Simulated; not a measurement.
# Monolayer CrBr2 (1T type, a generated structure): simulated STM

Aim: relax monolayer CrBr2 (1T type, a generated structure), then simulate its STM images at several biases.

Method: DFT PBE+D3(BJ), scalar-relativistic, plane waves, PAW.

**1. The system as given**

Symmetry: P-3m1, No. 164, trigonal system. The conventional cell has a = 3.527 Å, b = 3.527 Å, c = 22.992 Å, α = 90.00°, β = 90.00°, γ = 120.00°. Around Cr (site symmetry -3m) lie 6 Br at 2.53 Å. Br (site symmetry 3m) has 3 Cr at 2.53 Å as nearest neighbours.

Structure file:

```cif
data_structure
_symmetry_space_group_name_H-M 'P-3m1'
_symmetry_Int_Tables_number 164
_cell_length_a 3.5272
_cell_length_b 3.5272
_cell_length_c 22.9917
_cell_angle_alpha 90.000
_cell_angle_beta 90.000
_cell_angle_gamma 120.000
_cell_volume 247.72
loop_
_atom_site_label
_atom_site_type_symbol
_atom_site_symmetry_multiplicity
_atom_site_Wyckoff_symbol
_atom_site_fract_x
_atom_site_fract_y
_atom_site_fract_z
_atom_site_occupancy
Cr1 Cr 1 b 0.00000 0.00000 0.50000 1
Br1 Br 2 d 0.33333 0.66667 0.56506 1
```

Free-standing sheet.

**2. Relaxing the sheet and its cell in the plane**

The input, input.yaml:

```yaml
crystal:
  lattice:
    - [3.52723344, 0.0, 0.0]
    - [-1.76361672, 3.05467376, 0.0]
    - [0.0, 0.0, 22.991661983]
  atoms:
    - { symbol: Cr, position: [0.0, 0.0, 0.5], spin: 3.0 }
    - { symbol: Br, position: [0.33333333, 0.66666667, 0.5650597157] }
    - { symbol: Br, position: [0.66666667, 0.33333333, 0.4349402843] }
basis:
  ecutwfc: 420.0
  fft_grid_basis: typed
kpoints:
  mp_grid: { grid: [12, 12, 1] }
hamiltonian:
  xc: pbe
  dispersion: d3bj
scf:
  occupations: { method: gaussian, width: 0.05 }
output:
  forces: true
  eigenvalues: true
  populations: true
  stress: true
efield:
  axis: 3
  dipole_correction: true
  ramp_width: 0.04
magnetization:
  spin_polarized: true
relax:
  adjacent_minimum: "off"
  f_tol: 0.02
  max_steps: 60
  cell: { fix: [c, alpha, beta], stress_tol: 0.05 }
```

Command:

```console
dft run input.yaml --threads 1 --pin off --max-ram 2211MiB --backend cpu --events-out ev --progress --plain --runs-dir out
```

Log (excerpt; [...] marks lines left out):

```text
Warning: RAYON_NUM_THREADS=1 ignored (pool sized by the plan → 1); use --threads N
[...]
Pseudopotentials: kind: paw
Pseudopotential: Cr, paw, valence charge 14, recommended cutoff 420 eV (normal), Cr.paw
Pseudopotential: Br, paw, valence charge 7, recommended cutoff 420 eV (normal), Br.paw
Functional definition: PBE
[...]
Crystal: 3 atoms, lattice volume = 247.725 Å³
Basis set: ecut = 420 eV, 4787 PW (Γ), exchange–correlation on 48×48×320 points (8 copies of the dense FFT grid, shifted against one another)
Bands: 20, of which v1, the nominal top of the filled ones, is band 14 counted from 1 (13 counted from 0)
Symmetry: 6 space group operations
k-points: 19 of 144 (time reversal used)
[...]
Starting moments: Σ|m| = 3 μB on 1 of 3 sites
[...]
SCF iter   1: F=—  HF=-8946.670924 eV  |F-HF|=—  |Δ(HF+E_count)|=         —  Δρ=1.80e-2 (↑1.47e-2 ↓1.80e-2)  dr2=2.32e0  dr2_m=1.03e-1  M=3.080 μB ∫|m|=3.097 μB  β_m=1.00  ethr=3.10e-3  p=0.000 e·Å  D=5.44e-14 V/Å  ΔV_dip=-0.00 eV  dr2_dipole=2.32e-9  V_vac-E_F(+/−)=3.91/3.91 eV  [...]
spin=Collinear: LDOS preconditioning applied to the charge; magnetization (m = ρ↑ − ρ↓) channel mixes plain (no charge-response kernel on spin).
[...]
WARN: dispersion: an atom stands within reach of a switch of its C6 between two reference coordination numbers of its element: through that C6 alone, e_disp changes by 0.025 eV or more while the distances to its neighbours run over a stretch of 0.05 Å that contains this geometry (sites [...]
Work function:   Φ+ = 4.4694 eV   Φ− = 4.4694 eV
Levels:          The Fermi level and band energies are counted from a zero that moves with the ramp; work functions are not
[...]
--- Forces (eV/Å), atoms counted from 1 ---
  atom   1  Cr    -0.00000000     0.00000000    -0.00000053
  atom   2  Br     0.00000000     0.00000000     0.00714431
  atom   3  Br     0.00000000    -0.00000000    -0.00714376
[...]
--- Stress (GPa, compression-positive) ---
        0.041370       0.000000      -0.000000
        0.000000       0.041370       0.000000
       -0.000000       0.000000       0.011096
  P = ⅓ Tr σ = 0.0313 GPa (0.313 kbar)
--- Band table (eV; the first three rows and the last of 38) ---
  k-point 0 ↑: bands = ["-74.5264", "-45.9231", "-45.9115", "-45.9115", "-18.0486", "-17.4912", "-7.4636", "-5.7066", "-5.7066", "-4.8793", "-4.1557", "-4.1557", "-3.2364", "-3.2364", "-2.9779", "-1.2228", "-1.2228", "1.0660", "2.1937", "2.7492"]
[...]
--- Relaxed structure (4 steps of the walk, 4 accepted, 1 SCFs on fresh bases) ---
  F+E_penalty+E_count = -8946.59976016 eV   max|allowed force component| = 7.144e-3 eV/Å   (the final SCF, on the basis selected at the relaxed cell)
  cell:  # Å, volume = 279.3187 Å³
    - [3.745411086293477, -4.615020157766517e-33, 6.81000999710108e-81]
    - [-1.8727055431467385, 3.2436211483460218, 5.3113544429603975e-81]
    - [4.4389874025388124e-80, 6.5605562365019666e-80, 22.991661983]
  atoms:
    - { symbol: Cr, position: [4.597410405055667e-25, 4.2817024871859935e-32, 0.5000000004764619] }
    - { symbol: Br, position: [0.3333333333333333, 0.6666666666666666, 0.5656470056317584] }
    - { symbol: Br, position: [0.6666666666666666, 0.3333333333333333, 0.43435299389177984] }
--- Löwdin populations: 3 sites ---
  site symbol       q [e]    m [muB]
     0     Cr     13.3011     3.9039
     1     Br      7.2744     0.0220
     2     Br      7.2744     0.0220
  spilling = 0.005359 (of n_electrons = 28.000000)
```

Wall time 2.2 min (1 thread of Intel Xeon Platinum 8259CL at 2.50GHz (Skylake/Cascade Lake), shared host); peak memory 0.62 GiB.

Step by step:

| step | energy from step 1 (eV/cell) | largest force component (eV/Å) |
| --- | --- | --- |
| 1 | 0.0000 | 0.8956 |
| 2 | -0.2178 | 0.0236 |
| 3 | -0.2363 | 0.0462 |
| 4 | -0.2366 | 0.0073 |
| 5 | -0.2398 | 0.0071 |

Step 1 is the start. Step 5 repeats the geometry before it on a plane-wave basis chosen anew for that cell, so its energy need not be comparable with the rows above.


|  | before | after | change |
| --- | --- | --- | --- |
| a (Å) | 3.527 | 3.745 | +6.2 % |
| b (Å) | 3.527 | 3.745 | +6.2 % |
| γ (°) | 120.00 | 120.00 | -0.0 % |
| thickness between outer atoms (Å) | 2.992 | 3.019 | +0.9 % |

The cell repeats along c, and a dipole correction in the vacuum removes the field between the copies.

This gives work function 4.47 eV.

**3. The cell for the images**

Clean surface before relaxation. Its planes from the bottom up:

```tsv
plane	atoms per cell	height over the lowest (Å)
1	Br	0.00
2	Cr	1.51
3	Br	3.02
```

**4. Relaxing the atoms**

The input, input.yaml:

```yaml
crystal:
  lattice:
    - [3.7454110863, 0.0, 0.0]
    - [-1.8727055431, 3.2436211483, 0.0]
    - [0.0, 0.0, 23.0186675383]
  atoms:
    - { symbol: Cr, position: [0.0, 0.0, 0.5000000007], spin: 3.91 }
    - { symbol: Br, position: [0.3333333333, 0.6666666667, 0.5655699886] }
    - { symbol: Br, position: [0.6666666667, 0.3333333333, 0.4344300114] }
basis:
  ecutwfc: 420.0
  fft_grid_basis: typed
kpoints:
  mp_grid: { grid: [9, 9, 1] }
hamiltonian:
  xc: pbe
  dispersion: d3bj
scf:
  occupations: { method: gaussian, width: 0.05 }
output:
  forces: true
  eigenvalues: true
  populations: true
efield:
  axis: 3
  dipole_correction: true
  ramp_width: 0.04
magnetization:
  spin_polarized: true
relax:
  adjacent_minimum: "off"
  f_tol: 0.04
  max_steps: 40
```

Command:

```console
dft run input.yaml --threads 1 --pin off --max-ram 2211MiB --backend cpu --events-out ev --progress --plain --runs-dir out
```

Log:

```text
Warning: RAYON_NUM_THREADS=1 ignored (pool sized by the plan → 1); use --threads N
Engine: dft, x86_64-unknown-linux-gnu
[... 4 set-up lines as earlier in the session ...]
  parameter kappa = 0.804
  parameter beta = 0.06672455060314922
  exchange = pbe_x(kappa = kappa, mu = beta*pi^2/3)
  correlation = pbe_c(beta = beta)
Crystal: 3 atoms, lattice volume = 279.647 Å³
Basis set: ecut = 420 eV, 5465 PW (Γ), exchange–correlation on 54×54×320 points (8 copies of the dense FFT grid, shifted against one another)
Bands: 20, of which v1, the nominal top of the filled ones, is band 14 counted from 1 (13 counted from 0)
[... 1 set-up line as earlier in the session ...]
k-points: 12 of 81 (time reversal used)
Non-local potential: Cr, projectors of the file, l = 0: 3, l = 1: 2, l = 2: 3, l = 3: 1
Non-local potential: Br, projectors of the file, l = 0: 2, l = 1: 2, l = 2: 2
PAW form: soft (Blöchl's): semilocal exchange-correlation on the pseudo side does not see the compensation charge
PAW one-centre angular grid: Cr, 590 points (default); XC on 64 Gauss nodes
PAW one-centre angular grid: Br, 110 points (default); XC on 64 Gauss nodes
Initial density: superposition of atomic densities (neutral atoms: chi_scale 0, normalization atom)
Starting moments: Σ|m| = 3.91 μB on 1 of 3 sites
Initial wavefunctions: pseudopotential atomic-orbital guess
Functional: x = pbe(κ = 0.804, μ = 0.2195149727645171), c = pbe(β = 0.06672455060314922)
SCF iter   1: F=—  HF=-8946.803592 eV  |F-HF|=—  |Δ(HF+E_count)|=         —  Δρ=1.47e-2 (↑1.10e-2 ↓1.47e-2)  dr2=2.16e0  dr2_m=6.71e-2  M=4.000 μB ∫|m|=4.015 μB  β_m=1.00  ethr=3.10e-3  p=0.000 e·Å  D=5.04e-13 V/Å  ΔV_dip=-0.00 eV  dr2_dipole=1.91e-9  V_vac-E_F(+/−)=4.33/4.33 eV  ⟨swp⟩=10.9  Hψ=3421  notcnv=0
Mixer restart at iter 1: flushing history
efield: sawtooth ramp at fractional position 0.9800 (placed from the atoms, in the widest stretch of the axis that holds none; the zero of the levels goes with the place), width 0.0400; the density the first Hamiltonian is built on has a dipole p = 0.000 e·Å; the dipole correction subtracts the counter field D = 5.04e-13 V/Å, which shifts the + side's vacuum level by -0.00 eV against the − side's; the planar-averaged density in the ramp window peaks in size at 3.0e-6 e/Å³
preconditioner: auto → LDOS  [metal: Δε(μ)=0.024 eV  Ē_g=9.730 eV  σ=0.050 eV  W_gap=0.26  n_scr=12 (ndim 8)  ℏωp=9.9 eV  f_vac=0.703  D(μ)=5.05/eV (n_scr^D=12)]
spin=Collinear: LDOS preconditioning applied to the charge; magnetization (m = ρ↑ − ρ↓) channel mixes plain (no charge-response kernel on spin).
SCF iter   2: F=—  HF=-8946.659211 eV  |F-HF|=—  |Δ(HF+E_count)|=   1.44e-1  Δρ=9.91e-3 (↑7.69e-3 ↓9.91e-3)  dr2=1.24e0  dr2_m=5.64e-3  M=4.000 μB ∫|m|=4.029 μB  β_m=0.53  ethr=3.10e-3  p=0.000 e·Å  D=2.58e-7 V/Å  ΔV_dip=-0.00 eV  dr2_dipole=1.08e-11  V_vac-E_F(+/−)=4.31/4.31 eV  ⟨swp⟩=2.2  Hψ=826  notcnv=0  defer=30
density mixer auto → msr1: a metal under ldos (density of states about μ 0.89 of a free-electron gas's, 12 screened modes)
SCF iter   3: F=—  HF=-8946.499240 eV  |F-HF|=—  |Δ(HF+E_count)|=   1.60e-1  Δρ=4.62e-3 (↑3.18e-3 ↓4.62e-3)  dr2=8.14e-2  dr2_m=2.85e-2  M=4.000 μB ∫|m|=4.054 μB  β_m=0.77  ethr=3.10e-3  p=-0.000 e·Å  D=-1.57e-5 V/Å  ΔV_dip=0.00 eV  dr2_dipole=3.44e-9  V_vac-E_F(+/−)=4.39/4.39 eV  ⟨swp⟩=2.8  Hψ=874  notcnv=0  defer=30
SCF iter   4: F=—  HF=-8946.599058 eV  |F-HF|=—  |Δ(HF+E_count)|=         —  Δρ=1.33e-3 (↑1.33e-3 ↓7.95e-4)  dr2=2.53e-3  dr2_m=2.51e-3  M=4.000 μB ∫|m|=4.059 μB  β_m=0.77  ethr=2.91e-4  p=0.000 e·Å  D=1.09e-5 V/Å  ΔV_dip=-0.00 eV  dr2_dipole=2.32e-9  V_vac-E_F(+/−)=4.54/4.54 eV  ⟨swp⟩=2.9  Hψ=1049  notcnv=0  defer=30
SCF iter   5: F=—  HF=-8946.599675 eV  |F-HF|=—  |Δ(HF+E_count)|=   6.17e-4  Δρ=4.02e-4 (↑4.02e-4 ↓1.51e-4)  dr2=6.22e-4  dr2_m=1.82e-4  M=4.000 μB ∫|m|=4.057 μB  β_m=0.88  ethr=9.04e-6  p=0.000 e·Å  D=6.72e-7 V/Å  ΔV_dip=-0.00 eV  dr2_dipole=8.94e-11  V_vac-E_F(+/−)=4.52/4.52 eV  ⟨swp⟩=2.2  Hψ=895  notcnv=0  defer=30
SCF iter   6: F=—  HF=-8946.599627 eV  |F-HF|=—  |Δ(HF+E_count)|=   4.84e-5  Δρ=8.79e-5 (↑8.79e-5 ↓7.19e-5)  dr2=1.35e-4  dr2_m=9.46e-7  M=4.000 μB ∫|m|=4.057 μB  β_m=0.71  ethr=2.22e-6  p=0.000 e·Å  D=1.10e-6 V/Å  ΔV_dip=-0.00 eV  dr2_dipole=1.30e-10  V_vac-E_F(+/−)=4.49/4.49 eV  ⟨swp⟩=2.0  Hψ=667  notcnv=0  defer=30
SCF iter   7: F=-8946.599601 eV  HF=-8946.599590 eV  |F-HF|=1.11e-5  |Δ(HF+E_count)|=   3.67e-5  Δρ=1.75e-5 (↑1.43e-5 ↓1.75e-5)  dr2=9.23e-7  dr2_m=3.64e-7  M=4.000 μB ∫|m|=4.057 μB  ethr=1.43e-7  p=-0.000 e·Å  D=-1.78e-7 V/Å  ΔV_dip=0.00 eV  dr2_dipole=1.44e-12  V_vac-E_F(+/−)=4.50/4.50 eV  ⟨swp⟩=9.1  Hψ=2710  notcnv=0
SCF 1 converged in 7 iterations: F = -8946.599601 eV  dr2 = 9.23e-7
relax step   1: F+E_penalty+E_count = -8946.59960109 eV  Δ(F+E_penalty+E_count) = +0.000e0 eV  max|allowed force component| = 6.542e-3 eV/Å  Δτ_max = 0.0000 Å  (7 SCF iters, dr2 threshold 4.00e-5 eV, accepted)
Initial density: handed on by an earlier stage of this run
Starting moments: Σ|m| = 3.91 μB on 1 of 3 sites; this step starts from the density that it was given
Initial wavefunctions: those handed on with the density
iter 1 solved again at ethr=5.84e-9 eV; its pass at ethr=3.10e-3 eV (dr2=1.64e-6 eV) is discarded
SCF iter   1: F=—  HF=-8946.599589 eV  |F-HF|=—  |Δ(HF+E_count)|=         —  Δρ=2.34e-5 (↑2.34e-5 ↓1.53e-5)  dr2=1.64e-6  dr2_m=5.63e-7  M=4.000 μB ∫|m|=4.056 μB  β_m=1.00  ethr=5.84e-9  p=-0.000 e·Å  D=-1.78e-7 V/Å  ΔV_dip=0.00 eV  dr2_dipole=1.12e-12  V_vac-E_F(+/−)=4.49/4.49 eV  ⟨swp⟩=1.0  Hψ=1536  notcnv=0
efield: sawtooth ramp at fractional position 0.9800 (handed on by an earlier solve), width 0.0400; the density the first Hamiltonian is built on has a dipole p = -0.000 e·Å; the dipole correction subtracts the counter field D = -1.78e-7 V/Å, which shifts the + side's vacuum level by +0.00 eV against the − side's; the planar-averaged density in the ramp window peaks in size at 3.2e-6 e/Å³
preconditioner: auto → LDOS  [metal: Δε(μ)=0.025 eV  Ē_g=9.462 eV  σ=0.050 eV  W_gap=0.27  n_scr=12 (ndim 8)  ℏωp=9.9 eV  f_vac=0.709  D(μ)=4.37/eV (n_scr^D=12)]
spin=Collinear: LDOS preconditioning applied to the charge; magnetization (m = ρ↑ − ρ↓) channel mixes plain (no charge-response kernel on spin).
SCF iter   2: F=—  HF=-8946.599595 eV  |F-HF|=—  |Δ(HF+E_count)|=   5.95e-6  Δρ=1.14e-5 (↑1.14e-5 ↓1.01e-5)  dr2=1.23e-6  dr2_m=4.63e-9  M=4.000 μB ∫|m|=4.056 μB  β_m=0.36  ethr=5.84e-9  p=-0.000 e·Å  D=-1.86e-7 V/Å  ΔV_dip=0.00 eV  dr2_dipole=1.38e-12  V_vac-E_F(+/−)=4.49/4.49 eV  ⟨swp⟩=1.4  Hψ=529  notcnv=0
density mixer auto → msr1: a metal under ldos (density of states about μ 0.86 of a free-electron gas's, 12 screened modes)
SCF iter   3: F=—  HF=-8946.599600 eV  |F-HF|=—  |Δ(HF+E_count)|=   4.30e-6  Δρ=9.82e-6 (↑5.31e-6 ↓9.82e-6)  dr2=5.81e-7  dr2_m=4.17e-8  M=4.000 μB ∫|m|=4.056 μB  β_m=0.68  ethr=4.38e-9  p=-0.000 e·Å  D=-1.79e-7 V/Å  ΔV_dip=0.00 eV  dr2_dipole=1.32e-12  V_vac-E_F(+/−)=4.49/4.49 eV  ⟨swp⟩=1.0  Hψ=480  notcnv=0
iter 4 did not close the SCF: its close was put off until two iterations running show no level that it waits for move by more than its bar (scf_convergence_deferred on its scf_iter line)
SCF iter   4: F=-8946.599601 eV  HF=-8946.599601 eV  |F-HF|=1.56e-7  |Δ(HF+E_count)|=   1.56e-6  Δρ=1.29e-6 (↑1.11e-6 ↓1.29e-6)  dr2=1.71e-8  dr2_m=6.84e-10  M=4.000 μB ∫|m|=4.057 μB  β_m=0.78  ethr=3.57e-10  p=-0.000 e·Å  D=-1.22e-7 V/Å  ΔV_dip=0.00 eV  dr2_dipole=5.82e-13  V_vac-E_F(+/−)=4.50/4.50 eV  ⟨swp⟩=7.0  Hψ=2231  notcnv=0
iter 5 did not close the SCF: its close was put off until two iterations running show no level that it waits for move by more than its bar (scf_convergence_deferred on its scf_iter line)
SCF iter   5: F=-8946.599601 eV  HF=-8946.599601 eV  |F-HF|=1.13e-8  |Δ(HF+E_count)|=   1.53e-7  Δρ=3.04e-7 (↑2.91e-7 ↓3.04e-7)  dr2=9.31e-10  dr2_m=5.21e-11  M=4.000 μB ∫|m|=4.057 μB  β_m=0.88  ethr=6.11e-11  p=-0.000 e·Å  D=-1.01e-7 V/Å  ΔV_dip=0.00 eV  dr2_dipole=3.86e-13  V_vac-E_F(+/−)=4.50/4.50 eV  ⟨swp⟩=4.2  Hψ=1820  notcnv=0
iter 6 did not close the SCF: its close was put off until two iterations running show no level that it waits for move by more than its bar (scf_convergence_deferred on its scf_iter line)
SCF iter   6: F=-8946.599601 eV  HF=-8946.599601 eV  |F-HF|=7.95e-10  |Δ(HF+E_count)|=   1.04e-8  Δρ=1.19e-7 (↑1.19e-7 ↓1.14e-7)  dr2=5.42e-10  dr2_m=1.18e-12  M=4.000 μB ∫|m|=4.057 μB  β_m=0.73  ethr=3.32e-12  p=-0.000 e·Å  D=-5.48e-8 V/Å  ΔV_dip=0.00 eV  dr2_dipole=1.00e-13  V_vac-E_F(+/−)=4.50/4.50 eV  ⟨swp⟩=2.2  Hψ=1517  notcnv=0
SCF iter   7: F=-8946.599601 eV  HF=-8946.599601 eV  |F-HF|=2.98e-10  |Δ(HF+E_count)|=  8.29e-10  Δρ=8.09e-8 (↑8.09e-8 ↓3.41e-8)  dr2=3.30e-11  dr2_m=2.04e-12  M=4.000 μB ∫|m|=4.057 μB  ethr=1.94e-12  p=-0.000 e·Å  D=-4.99e-8 V/Å  ΔV_dip=0.00 eV  dr2_dipole=8.86e-14  V_vac-E_F(+/−)=4.50/4.50 eV  ⟨swp⟩=1.7  Hψ=1374  notcnv=0
SCF 2 converged in 7 iterations: F = -8946.599601 eV  dr2 = 3.30e-11
relax step   2: F+E_penalty+E_count = -8946.59960131 eV  Δ(F+E_penalty+E_count) = -2.197e-7 eV  max|allowed force component| = 6.675e-3 eV/Å  Δτ_max = 0.0000 Å  (7 SCF iters, accepted)
SCF converged after 7 iterations
Magnetization: 4.0000 μB (16.0000 up, 12.0000 down)
Absolute magnetization: 4.0578 μB (∫|ρ↑−ρ↓|, with the PAW one-centre terms)
Spin contamination: 0.0463 ħ² per cell (⟨S²⟩ above its minimum at these occupations)
Per-site moments (μB) at R_I (Å): [(3.553869011315147, 1.0877901959532086), (-0.0034569393003408607, 1.0877901959532086), (-0.0034569132780803316, 1.0877902035616598)]
Free energy (F): -8946.599601 eV
Harris-Foulkes:  -8946.599601 eV  (|F-HF|=2.98e-10)
Internal energy: -8946.594138 eV  (E = F + TS)
E sigma→0 (E₀):  -8946.596869 eV
Entropy (-TS):   -0.005464 eV (-1.821 meV/atom)
Fermi energy:    -1.417525 eV
Dipole field:    D = 0.000000 V/Å  (p = 0.000000 e·Å, saw-weighted, corrected)
Work function:   Φ+ = 4.4951 eV   Φ− = 4.4951 eV
Levels:          The Fermi level and band energies are counted from a zero that moves with the ramp; work functions are not
--- Per-component energies (eV) ---
  E_band       = -560.606263
  E_kinetic    = 607.890668
  E_local      = -17483.423550  (includes V_loc(G=0)·N_el)
  E_nonlocal   = 226.989495
  E_hartree    = 8369.840032
  E_xc         = -665.765507
  E_vxc        = -381.395148  (∫ρ·V_xc dr)
  E_paw        = -5693.974979  (= ΣΔE_a)
  E_vpaw       = -270.347653  (= ΣTr[D̂ρ^β])
  E_aug_tail   = 0.000354  (compensation charges beyond the density's cutoff)
  E_efield     = 0.000000  (sawtooth field / dipole correction)
  E_vefield    = 0.000000  (∫n·V_field dr)
  E_ewald      = 5692.582156
  E_disp       = -0.732806  (pairwise vdW)
  E_smearing   = -0.005464  (= −TS)
  E_closure    = 0.000000  (closes the sum)
  Σ components = -8946.599601   (vs F -8946.599601, Δ=0.00e0)
--- Forces (eV/Å), atoms counted from 1 ---
  atom   1  Cr    -0.00000000    -0.00000000     0.00000035
  atom   2  Br    -0.00000000    -0.00000000     0.00667425
  atom   3  Br     0.00000000     0.00000000    -0.00667473
  max |Σ_I F_I| component: 1.25e-7 eV/Å
--- Band table (eV; the first three rows and the last of 24) ---
  k-point 0 ↑: bands = ["-74.5309", "-45.9294", "-45.9152", "-45.9152", "-18.0533", "-17.4960", "-7.4682", "-5.7110", "-5.7110", "-4.8838", "-4.1605", "-4.1605", "-3.2405", "-3.2405", "-2.9843", "-1.2271", "-1.2271", "1.0613", "2.1886", "2.7447"]
  k-point 1 ↑: bands = ["-74.5308", "-45.9292", "-45.9165", "-45.9155", "-17.9864", "-17.4672", "-7.3745", "-6.0078", "-5.6998", "-4.8100", "-4.7273", "-4.4019", "-3.2012", "-3.0653", "-2.8344", "-1.4852", "-1.2753", "1.5147", "2.6518", "3.0469"]
  k-point 2 ↑: bands = ["-74.5307", "-45.9287", "-45.9198", "-45.9163", "-17.8076", "-17.3951", "-7.1752", "-6.5077", "-5.7954", "-5.6794", "-4.7987", "-4.7357", "-3.2656", "-2.8651", "-2.6866", "-1.6742", "-1.3323", "2.4047", "2.9940", "3.4676"]
  k-point 11 ↓: bands = ["-70.7705", "-42.2303", "-42.2149", "-42.2149", "-17.2620", "-17.2620", "-6.8501", "-6.6268", "-6.6268", "-5.8850", "-5.3042", "-5.3042", "0.4519", "0.6215", "0.6215", "1.0431", "1.0431", "4.1039", "4.9495", "4.9495"]
--- Relaxed structure (2 steps of the walk, 2 accepted, 0 SCFs on fresh bases) ---
  F+E_penalty+E_count = -8946.59960131 eV   max|allowed force component| = 6.675e-3 eV/Å
  atoms:
    - { symbol: Cr, position: [0.0, 0.0, 0.5000000007000001] }
    - { symbol: Br, position: [0.33333333333333337, 0.6666666666666666, 0.5655699886000001] }
    - { symbol: Br, position: [0.6666666666666667, 0.3333333333333333, 0.43443001140000004] }
--- Löwdin populations: 3 sites ---
  site symbol       q [e]    m [muB]
     0     Cr     13.3008     3.9037
     1     Br      7.2745     0.0220
     2     Br      7.2745     0.0220
  spilling = 0.005364 (of n_electrons = 28.000000)
```

Wall time 30 s (1 thread of Intel Xeon Platinum 8259CL at 2.50GHz (Skylake/Cascade Lake), shared host); peak memory 0.55 GiB.

The steps of the relaxation:

| step | energy from step 1 (eV/cell) | largest force component (eV/Å) |
| --- | --- | --- |
| 1 | 0.0000 | 0.0065 |
| 2 | 0.0000 | 0.0067 |

Step 1 is the start.

From the log: work function 4.50 eV.

(Part 1 of 2 ends here.)
